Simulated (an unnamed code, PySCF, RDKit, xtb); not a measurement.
# C3H3FLi: a search for the lowest isomer, part 2 of 2

Given the formula C3H3FLi (odd number of electrons) and nothing else, which arrangement of the atoms is the most stable in the gas at 400 K, and what are its properties?

xtb, the unnamed code and PySCF; isolated molecules. The steps go on from the part before.

### Step 8. Zero-point energy and free-energy terms

At 400 K and 1 atm, ideal gas, rigid rotor and harmonic oscillator:

| label | SMILES | spin | point group | lowest mode (cm⁻¹) | zero-point (kcal/mol) | G − E (kcal/mol) |
| --- | --- | --- | --- | --- | --- | --- |
| c487a | [CH2][C]1[CH][Li]1[F] ‡ | doublet | Cs | 89 | 28.4 | 0.5 |
| c050a | [CH2][C]1[CH][Li]1[F] ‡ | doublet | Cs | 28 | 28.2 | -2.3 |
| c860a | [CH3][C][C][Li][F] ‡ | doublet | Cs | 42 | 30.1 | 1.6 |

‡ marks the bonded skeleton alone, with all bonds drawn single: no Lewis structure was assigned that passes a check against the bond lengths.

### Step 9. Last filter: a higher level

Each finalist gets a single point at CCSD(T)/def2-SVP + MP2/def2-TZVPP - MP2/def2-SVP.

c487a, CCSD(T)/def2-SVP:

File input.yaml:

```yaml
crystal:
  periodic: [false, false, false]
  atoms:
    - {symbol: C, position_ang: [-0.617580, -0.299941, 1.044311]}
    - {symbol: C, position_ang: [-0.589255, 0.471598, -0.092306]}
    - {symbol: C, position_ang: [-0.502242, 1.078984, -1.164203]}
    - {symbol: F, position_ang: [0.920702, -2.250991, -0.493181]}
    - {symbol: Li, position_ang: [0.658242, -1.022681, -1.459086]}
    - {symbol: H, position_ang: [-0.115813, -1.269564, 1.000048]}
    - {symbol: H, position_ang: [-1.120050, 0.050343, 1.940121]}
    - {symbol: H, position_ang: [-0.514749, 1.724023, -2.015300]}
basis:
  gaussian:
    orbitals: def2-SVP
magnetization:
  spin_polarized: true
  initial_magnetization: 1
correlation:
  method: ccsd_t
  frozen_orbitals: {Li: 0, C: 1, H: 0, F: 1}
scf:
  omitted_lower_state_checks: [cluster_reference]
```

On the command line:

```
$ dft run input.yaml --threads 1 --pin off --max-ram 2610MiB --events-out events.jsonl --progress --plain --runs-dir runs
```

What it wrote (excerpt; [...] marks lines left out):

```text
Warning: RAYON_NUM_THREADS=1 ignored (pool sized by the plan → 1); use --threads N
Functional definition: HF
  name "HF"
[...]
848 factors; integrals over basis functions are off by at most 1.3e-3 eV
[...]
mean field -6041.85898702 eV, -222.0342224539 hartree, gradient 2.8e-6 eV, S^2 0.950889; 0 other end points of the search recorded, 0 dependent functions left out
4 core orbitals not correlated: weight in the atoms' cores, before any rotation towards them, 1.000 or more for the frozen orbitals, at most 0.000 for the correlated occupied ones
reference -6041.85898702 eV, -222.0342224539 hartree; 13, 12 occupied and 63, 64 virtual orbitals, 848 factors
second order -15.10508446 eV of doubles, -0.00000000 eV of singles
cycle   1  -15.51192854 eV  change   -4.1e-1 eV  update   1.1e-1
[...]
cycle  13  -16.23651763 eV  change   -3.1e-6 eV  update   1.8e-5
perturbative correction -0.48020771 eV, -0.0176473080 hartree
Total energy: -6058.57571237 eV, -222.6485507794 hartree
Checks for a lower state left out: cluster_reference
```

Wall time 23 s (1 thread of Arm Neoverse V1, shared host).

### Step 10. c487a at MP2/def2-TZVPP

input.yaml: that of step 9 with these lines changed.

```diff
@@ -12,11 +12,5 @@
 basis:
-  gaussian:
-    orbitals: def2-SVP
-magnetization:
-  spin_polarized: true
-  initial_magnetization: 1
-correlation:
-  method: ccsd_t
-  frozen_orbitals: {Li: 0, C: 1, H: 0, F: 1}
-scf:
-  omitted_lower_state_checks: [cluster_reference]
+  gaussian: {orbitals: def2-TZVPP}
+total_charge: 0
+magnetization: {spin_polarized: true, initial_magnetization: 1}
+correlation: {method: mp2, frozen_orbitals: {Li: 0, C: 1, H: 0, F: 1}}
```

On the command line:

```
$ dft run input.yaml --threads 1 --pin off --max-ram 2610MiB --events-out events.jsonl --progress --plain --runs-dir runs
```

What it wrote (excerpt; [...] marks lines left out):

```text
Warning: RAYON_NUM_THREADS=1 ignored (pool sized by the plan → 1); use --threads N
[... 2 set-up lines as earlier in the session ...]
[...]
1156 factors; integrals over basis functions are off by at most 8.7e-4 eV
[...]
mean field -6049.02632799 eV, -222.2976173765 hartree, gradient 1.3e-6 eV, S^2 0.946599; 0 other end points of the search recorded, 0 dependent functions left out
4 core orbitals not correlated: weight in the atoms' cores, before any rotation towards them, 1.000 or more for the frozen orbitals, at most 0.000 for the correlated occupied ones
reference -6049.02632799 eV, -222.2976173765 hartree; 13, 12 occupied and 168, 169 virtual orbitals, 1156 factors
second order -20.02473340 eV of doubles, -0.00000000 eV of singles
Total energy: -6069.05106140 eV, -223.0335127557 hartree
```

It took 6.9 s on 1 thread of Arm Neoverse V1, shared host.

### Step 11. c050a at CCSD(T)/def2-SVP

File input.yaml:

```yaml
crystal:
  periodic: [false, false, false]
  atoms:
    - symbol: C
      position_ang: [-0.087618, -0.176608, -2.395034]
    - symbol: C
      position_ang: [0.991695, 0.333701, -2.093305]
    - symbol: C
      position_ang: [2.153164, 0.956523, -1.700084]
    - symbol: F
      position_ang: [-0.736087, 2.647093, 0.343377]
    - symbol: Li
      position_ang: [-0.430374, 1.551175, -0.730661]
    - symbol: H
      position_ang: [-0.940486, -0.710851, -2.754692]
    - symbol: H
      position_ang: [2.514631, 1.838247, -2.220000]
    - symbol: H
      position_ang: [2.728912, 0.580108, -0.860300]
basis:
  gaussian: {orbitals: def2-SVP}
magnetization: {spin_polarized: true, initial_magnetization: 1}
correlation: {method: ccsd_t, frozen_orbitals: {Li: 0, C: 1, H: 0, F: 1}}
scf: {omitted_lower_state_checks: [cluster_reference]}
```

On the command line:

```
$ dft run input.yaml --threads 1 --pin off --max-ram 2610MiB --events-out events.jsonl --progress --plain --runs-dir runs
```

What it wrote (excerpt; [...] marks lines left out):

```text
Warning: RAYON_NUM_THREADS=1 ignored (pool sized by the plan → 1); use --threads N
[... 2 set-up lines as earlier in the session ...]
[...]
848 factors; integrals over basis functions are off by at most 1.1e-3 eV
[...]
mean field -6041.75775844 eV, -222.0305023722 hartree, gradient 2.5e-6 eV, S^2 0.962842; 0 other end points of the search recorded, 0 dependent functions left out
4 core orbitals not correlated: weight in the atoms' cores, before any rotation towards them, 1.000 or more for the frozen orbitals, at most 0.000 for the correlated occupied ones
reference -6041.75775844 eV, -222.0305023722 hartree; 13, 12 occupied and 63, 64 virtual orbitals, 848 factors
second order -15.07596821 eV of doubles, -0.00000000 eV of singles
cycle   1  -15.49046021 eV  change   -4.1e-1 eV  update   1.2e-1
[...]
cycle  13  -16.23357903 eV  change   -1.1e-6 eV  update   2.0e-5
perturbative correction -0.47433205 eV, -0.0174313812 hartree
Total energy: -6058.46566952 eV, -222.6445067793 hartree
Checks for a lower state left out: cluster_reference
```

It took 23 s on 1 thread of Arm Neoverse V1, shared host.

### Step 12. The ranking

Energies in kcal/mol from c050a; G adds the thermal terms to the CCSD(T)/def2-SVP + MP2/def2-TZVPP - MP2/def2-SVP energy.

| label | SMILES | spin | B3LYP/6-31G* | HF/def2-SVP | MP2/def2-SVP | CCSD(T)/def2-SVP + MP2/def2-TZVPP - MP2/def2-SVP | G | share at equilibrium | T1 |
| --- | --- | --- | --- | --- | --- | --- | --- | --- | --- |
| c050a | [CH2][C]1[CH][Li]1[F] ‡ | doublet | 0.0 | 0.0 | 0.0 | 0.0 | 0.0 | 64.7 % | 0.029 |
| c487a | [CH2][C]1[CH][Li]1[F] ‡ | doublet | -1.8 | -2.3 | -3.0 | -2.3 | 0.5 | 35.3 % | 0.028 |
| c860a | [CH3][C][C][Li][F] ‡ | doublet | 26.5 | 37.9 | 32.6 | 31.7 | 35.6 | < 0.1 % | 0.037 |

‡ marks the bonded skeleton alone, with all bonds drawn single: no Lewis structure was assigned that passes a check against the bond lengths.

Lowest found: c050a, `[CH2][C]1[CH][Li]1[F]` ‡, a doublet of point group Cs. Bond lengths: C1–C2 1.231 Å, C2–C3 1.375 Å, C2–Li5 2.315 Å, F4–Li5 1.565 Å, C1–H6 1.069 Å, C3–H7 1.086 Å, C3–H8 1.086 Å. Angles: C1–C2–C3 176.3°, C1–C2–Li5 79.9°, C3–C2–Li5 96.4°, C2–Li5–F4 153.2°, C2–C1–H6 171.5°, C2–C3–H7 120.8°, C2–C3–H8 120.8°, H7–C3–H8 118.4°.

```xyz
8

C    -0.0876   -0.1766   -2.3950
C     0.9917    0.3337   -2.0933
C     2.1532    0.9565   -1.7001
F    -0.7361    2.6471    0.3434
Li   -0.4304    1.5512   -0.7307
H    -0.9405   -0.7109   -2.7547
H     2.5146    1.8382   -2.2200
H     2.7289    0.5801   -0.8603
```

‡ marks the bonded skeleton alone, with all bonds drawn single: no Lewis structure was assigned that passes a check against the bond lengths.

### Step 13. Density, orbitals and dipole (PBE0/def2-TZVPD)

File input.yaml:

```yaml
crystal:
  periodic: [false, false, false]
  atoms:
    - {symbol: C, position_ang: [-0.087618, -0.176608, -2.395034]}
    - {symbol: C, position_ang: [0.991695, 0.333701, -2.093305]}
    - {symbol: C, position_ang: [2.153164, 0.956523, -1.700084]}
    - {symbol: F, position_ang: [-0.736087, 2.647093, 0.343377]}
    - {symbol: Li, position_ang: [-0.430374, 1.551175, -0.730661]}
    - {symbol: H, position_ang: [-0.940486, -0.710851, -2.754692]}
    - {symbol: H, position_ang: [2.514631, 1.838247, -2.220000]}
    - {symbol: H, position_ang: [2.728912, 0.580108, -0.860300]}
basis:
  gaussian: {orbitals: def2-TZVPD}
output: {forces: true, orbitals: {seedname: orbitals}}
hamiltonian: {xc: {name: PBE0}}
magnetization: {spin_polarized: true, initial_magnetization: 1}
```

On the command line:

```
$ dft run input.yaml --threads 1 --pin off --max-ram 2610MiB --events-out events.jsonl --progress --plain --runs-dir runs
```

What it wrote (excerpt; [...] marks lines left out):

```text
Warning: RAYON_NUM_THREADS=1 ignored (pool sized by the plan → 1); use --threads N
Functional definition: PBE0
  name "PBE0"
[...]
1037 factors; their error is unknown
[...]
mean field -6075.32565996 eV, -223.2641000000 hartree, gradient 4.6e-5 eV, S^2 0.777216; 0 other end points of the search recorded, 0 dependent functions left out
[...]
reference -6075.32569475 eV, -223.2641012785 hartree; 17, 16 occupied and 178, 179 virtual orbitals, 1037 factors
[...]
Atom 3 at    -0.736087     2.647093     0.343377 Å, force    -0.053971     0.236734     0.230064 eV/Å
Atom 4 at    -0.430374     1.551175    -0.730661 Å, force     0.028821    -0.217733    -0.208304 eV/Å
Atom 5 at    -0.940486    -0.710851    -2.754692 Å, force     0.034765     0.052902     0.043216 eV/Å
Atom 6 at     2.514631     1.838247    -2.220000 Å, force    -0.064145    -0.078529     0.018579 eV/Å
Atom 7 at     2.728912     0.580108    -0.860300 Å, force    -0.077584     0.001428    -0.067564 eV/Å
Dipole moment:     0.509738    -0.973608    -0.991847 e Å
```

Wall time 15 s (1 thread of Arm Neoverse V1, shared host).

### Step 14. Frequencies after a tight-binding relaxation (GFN2-xTB)

File start.xyz:

```xyz
8
c050a
C     -0.087618    -0.176608    -2.395034
C      0.991695     0.333701    -2.093305
C      2.153164     0.956523    -1.700084
F     -0.736087     2.647093     0.343377
Li    -0.430374     1.551175    -0.730661
H     -0.940486    -0.710851    -2.754692
H      2.514631     1.838247    -2.220000
H      2.728912     0.580108    -0.860300
```

On the command line:

```
$ xtb start.xyz --gfn 2 --ohess tight --uhf 1
```

What it wrote (excerpt; [...] marks lines left out):

```text
[...]
         ::                     SUMMARY                     ::
         :::::::::::::::::::::::::::::::::::::::::::::::::::::
         :: total energy             -12.899322682693 Eh    ::
         :: gradient norm              0.000177726262 Eh/a0 ::
         :: HOMO-LUMO gap              4.529985254604 eV    ::
         ::.................................................::
         :: SCC energy               -13.118173914440 Eh    ::
         :: -> isotropic ES            0.074130072866 Eh    ::
         :: -> anisotropic ES          0.000142263189 Eh    ::
         :: -> anisotropic XC          0.010421957324 Eh    ::
         :: -> dispersion             -0.002963986688 Eh    ::
         :: repulsion energy           0.218851231747 Eh    ::
         :: add. restraining           0.000000000000 Eh    ::
         :: total charge               0.000000000023 e     ::
         :::::::::::::::::::::::::::::::::::::::::::::::::::::
[...]
          | TOTAL ENERGY              -12.899322682693 Eh   |
          | TOTAL ENTHALPY            -12.847148605428 Eh   |
          | TOTAL FREE ENERGY         -12.887324605646 Eh   |
          | GRADIENT NORM               0.000177686924 Eh/α |
[...]
```

### Step 15. Electronic excitations (TD-PBE0/def2-SVPD)

File calc.py:

```python
# [CH2][C]1[CH][Li]1[F]
from pyscf import gto, dft, tdscf

mol = gto.M(
    atom='''
C   -0.087618  -0.176608  -2.395034
C    0.991695   0.333701  -2.093305
C    2.153164   0.956523  -1.700084
F   -0.736087   2.647093   0.343377
Li  -0.430374   1.551175  -0.730661
H   -0.940486  -0.710851  -2.754692
H    2.514631   1.838247  -2.220000
H    2.728912   0.580108  -0.860300
''',
    max_memory=1860,
    basis='def2-svpd',
    charge=0,
    spin=1,
    verbose=3,
)

mf = dft.UKS(mol)
mf.xc = 'pbe0'
mf = mf.density_fit(auxbasis='def2-universal-jkfit')
mf.max_cycle = 100
mf.grids.level = 2
mf.kernel()
if not mf.converged:
    mf = mf.newton().run(mf.mo_coeff, mf.mo_occ)

e_final = mf.e_tot
print('E = %.10f Eh' % e_final)

td = tdscf.TDA(mf)
td.nstates = 5
td.kernel()
td.analyze()
roots = td.e * 27.211386
osc = td.oscillator_strength()
print('state   eV      nm      f')
for i, (w, f) in enumerate(zip(roots, osc), 1):
    print('%3d %9.4f %8.1f %9.5f' % (i, w, 1239.842 / w, f))
```

On the command line:

```
$ OMP_NUM_THREADS=1 python calc.py
```

What it wrote:

```text
WARN: HOMO -0.229326817515149 >= LUMO -0.229326817515149

converged SCF energy = -223.023175893575  <S^2> = 0.777394  2S+1 = 2.0272089
E = -223.0231758936 Eh
```

The run was cut off at its time limit.

### Step 16. The cation at the same geometry (PBE0/def2-TZVPD)

input.yaml: that of step 13 with these lines changed.

```diff
@@ -12,5 +12,6 @@
 basis:
-  gaussian: {orbitals: def2-TZVPD}
-output: {forces: true, orbitals: {seedname: orbitals}}
-hamiltonian: {xc: {name: PBE0}}
-magnetization: {spin_polarized: true, initial_magnetization: 1}
+  gaussian:
+    orbitals: def2-TZVPD
+total_charge: 1
+hamiltonian:
+  xc: {name: PBE0}
```

On the command line:

```
$ dft run input.yaml --threads 1 --pin off --max-ram 2610MiB --events-out events.jsonl --progress --plain --runs-dir runs
```

What it wrote (excerpt; [...] marks lines left out):

```text
Warning: RAYON_NUM_THREADS=1 ignored (pool sized by the plan → 1); use --threads N
[... 2 set-up lines as earlier in the session ...]
[...]
1037 factors; their error is unknown
[...]
mean field -6065.41443566 eV, -222.8998692250 hartree, gradient 1.8e-5 eV, S^2 0.000000; 4 other end points of the search recorded, 0 dependent functions left out
reference -6065.41447090 eV, -222.8998705199 hartree; 16, 16 occupied and 179, 179 virtual orbitals, 1037 factors
Total energy: -6065.41447090 eV, -222.8998705199 hartree
```

Run time: 19 s. Hardware: 1 thread of Arm Neoverse V1, shared host.

Difference from the parent: 9.91 eV. Only this spin of the product was run; a higher spin can lie lower.

### Step 17. The anion at the same geometry (PBE0/def2-TZVPD)

input.yaml: that of step 16 with these lines changed.

```diff
@@ -12,6 +12,5 @@
 basis:
-  gaussian:
-    orbitals: def2-TZVPD
-total_charge: 1
-hamiltonian:
-  xc: {name: PBE0}
+  gaussian: {orbitals: def2-TZVPD}
+total_charge: -1
+hamiltonian: {xc: {name: PBE0}}
+scf: {lower_state_search: "off"}
```

On the command line:

```
$ dft run input.yaml --threads 1 --pin off --max-ram 2610MiB --events-out events.jsonl --progress --plain --runs-dir runs
```

What it wrote (excerpt; [...] marks lines left out):

```text
Warning: RAYON_NUM_THREADS=1 ignored (pool sized by the plan → 1); use --threads N
[... 2 set-up lines as earlier in the session ...]
[...]
1037 factors; their error is unknown
[...]
mean field -6077.37157893 eV, -223.3392861352 hartree, gradient 7.0e-6 eV, S^2 0.000000; 0 other end points of the search recorded, 0 dependent functions left out
reference -6077.37163659 eV, -223.3392882541 hartree; 17, 17 occupied and 178, 178 virtual orbitals, 1037 factors
Total energy: -6077.37163659 eV, -223.3392882541 hartree
Checks for a lower state left out: stability, starts, cluster_reference, orbital_swaps, neighbouring_geometries, increment
```

Run time: 2.8 s. Hardware: 1 thread of Arm Neoverse V1, shared host.

Parent less the species with the added electron: 2.05 eV.

### Step 18. The quartet at the same geometry (PBE0/def2-TZVPD)

input.yaml: that of step 17 with these lines changed.

```diff
@@ -12,5 +12,8 @@
 basis:
-  gaussian: {orbitals: def2-TZVPD}
-total_charge: -1
-hamiltonian: {xc: {name: PBE0}}
-scf: {lower_state_search: "off"}
+  gaussian:
+    orbitals: def2-TZVPD
+magnetization:
+  spin_polarized: true
+  initial_magnetization: 3
+hamiltonian:
+  xc: pbe0
```

On the command line:

```
$ dft run input.yaml --threads 1 --pin off --max-ram 2610MiB --events-out events.jsonl --progress --plain --runs-dir runs
```

What it wrote (excerpt; [...] marks lines left out):

```text
Warning: RAYON_NUM_THREADS=1 ignored (pool sized by the plan → 1); use --threads N
[... 2 set-up lines as earlier in the session ...]
[...]
1037 factors; their error is unknown
[...]
mean field -6070.00118370 eV, -223.0684291065 hartree, gradient 2.1e-5 eV, S^2 3.775211; 8 other end points of the search recorded, 0 dependent functions left out
reference -6070.00124026 eV, -223.0684311848 hartree; 18, 15 occupied and 177, 180 virtual orbitals, 1037 factors
Total energy: -6070.00124026 eV, -223.0684311848 hartree
```

Wall time 33 s (1 thread of Arm Neoverse V1, shared host); peak memory 0.59 GiB.

It lies 5.32 eV above the doublet.

### Step 19. Stability of the SCF solution (PBE0/def2-SVP)

File calc.py:

```python
from pyscf import gto, dft

system = gto.M(
    atom='''
C   -0.087618  -0.176608  -2.395034
C    0.991695   0.333701  -2.093305
C    2.153164   0.956523  -1.700084
F   -0.736087   2.647093   0.343377
Li  -0.430374   1.551175  -0.730661
H   -0.940486  -0.710851  -2.754692
H    2.514631   1.838247  -2.220000
H    2.728912   0.580108  -0.860300
''',
    spin=1,
    verbose=3,
    max_memory=1860,
    basis='def2-svp',
    charge=0,
)

ks = dft.UKS(system, xc='pbe0')
ks = ks.density_fit(auxbasis='def2-universal-jkfit')
ks.max_cycle = 100
ks.grids.level = 3
ks.kernel()
if not ks.converged:
    ks = ks.newton().run(ks.mo_coeff, ks.mo_occ)

e_tot = ks.e_tot
print('E(%s) = %.9f' % ('PBE0', e_tot))
mo_i, mo_e, stable_i, stable_e = ks.stability(internal=True, external=True, return_status=True)
print('stable: internal', stable_i, 'external', stable_e)
```

On the command line:

```
$ OMP_NUM_THREADS=1 python calc.py
```

What it wrote:

```text
WARN: HOMO -0.229600569135206 >= LUMO -0.229600569135208

WARN: HOMO -0.0371616038526671 >= LUMO -0.0364485257570112

converged SCF energy = -222.999924917656  <S^2> = 0.77720928  2S+1 = 2.0270267
E(PBE0) = -222.999924918
<class 'pyscf.df.df_jk.DFUKS'> wavefunction is stable in the internal stability analysis
<class 'pyscf.df.df_jk.DFUKS'> wavefunction is stable in the real -> complex stability analysis
<class 'pyscf.df.df_jk.DFUKS'> wavefunction has an UHF/UKS -> GHF/GKS instability
stable: internal True external False
```

The stability test raises a flag; for an open shell a flag towards a general spinor solution can be the free rotation of the spin.

### Step 20. Summary of results

What follows sums up all 2 parts.

| quantity | value |
| --- | --- |
| lowest structure found | [CH2][C]1[CH][Li]1[F] ‡, doublet, Cs |
| next finalist | [CH2][C]1[CH][Li]1[F] ‡, doublet, 0.5 kcal/mol higher in G |
| share at equilibrium, among the finalists | 64.7 % |
| funnel | 97 starts, 43 minima at GFN2-xTB, 4 screening runs, 3 relaxed, 3 ranked |
| harmonic wavenumbers, lowest and highest (B3LYP/6-31G*) | 28 and 3461 cm⁻¹ |
| rotational constants, same geometry | 0.2986, 0.08968, 0.06997 cm⁻¹ |
| dipole moment (PBE0/def2-TZVPD) | 7.11 D |
| HOMO energy (highest over α and β) (PBE0/def2-TZVPD) | -7.49 eV |
| LUMO energy (lowest over α and β) (PBE0/def2-TZVPD) | -3.96 eV |
| vertical ionisation energy (to the singlet cation) | 9.91 eV |
| vertical electron affinity | 2.05 eV |
| vertical quartet less doublet | +5.32 eV |

What this shows: The lowest structure found is `[CH2][C]1[CH][Li]1[F]` ‡. The next finalist is drawn with the same bonds, or is the same ion pair with the metal elsewhere. At 0.5 kcal/mol the two aren't resolved. With modes this soft, harmonic terms can't settle so small a difference. B3LYP/6-31G*, HF/def2-SVP and MP2/def2-SVP already put its bonding pattern lowest among the structures in one piece. The stability test raises a flag; for an open shell a flag towards a general spinor solution can be the free rotation of the spin. Lowest found is not proven lowest: the search is finite, and each finalist counts with one conformer. Patterns outside the rules of the enumeration were met only by chance.

‡ marks the bonded skeleton alone, with all bonds drawn single: no Lewis structure was assigned that passes a check against the bond lengths.
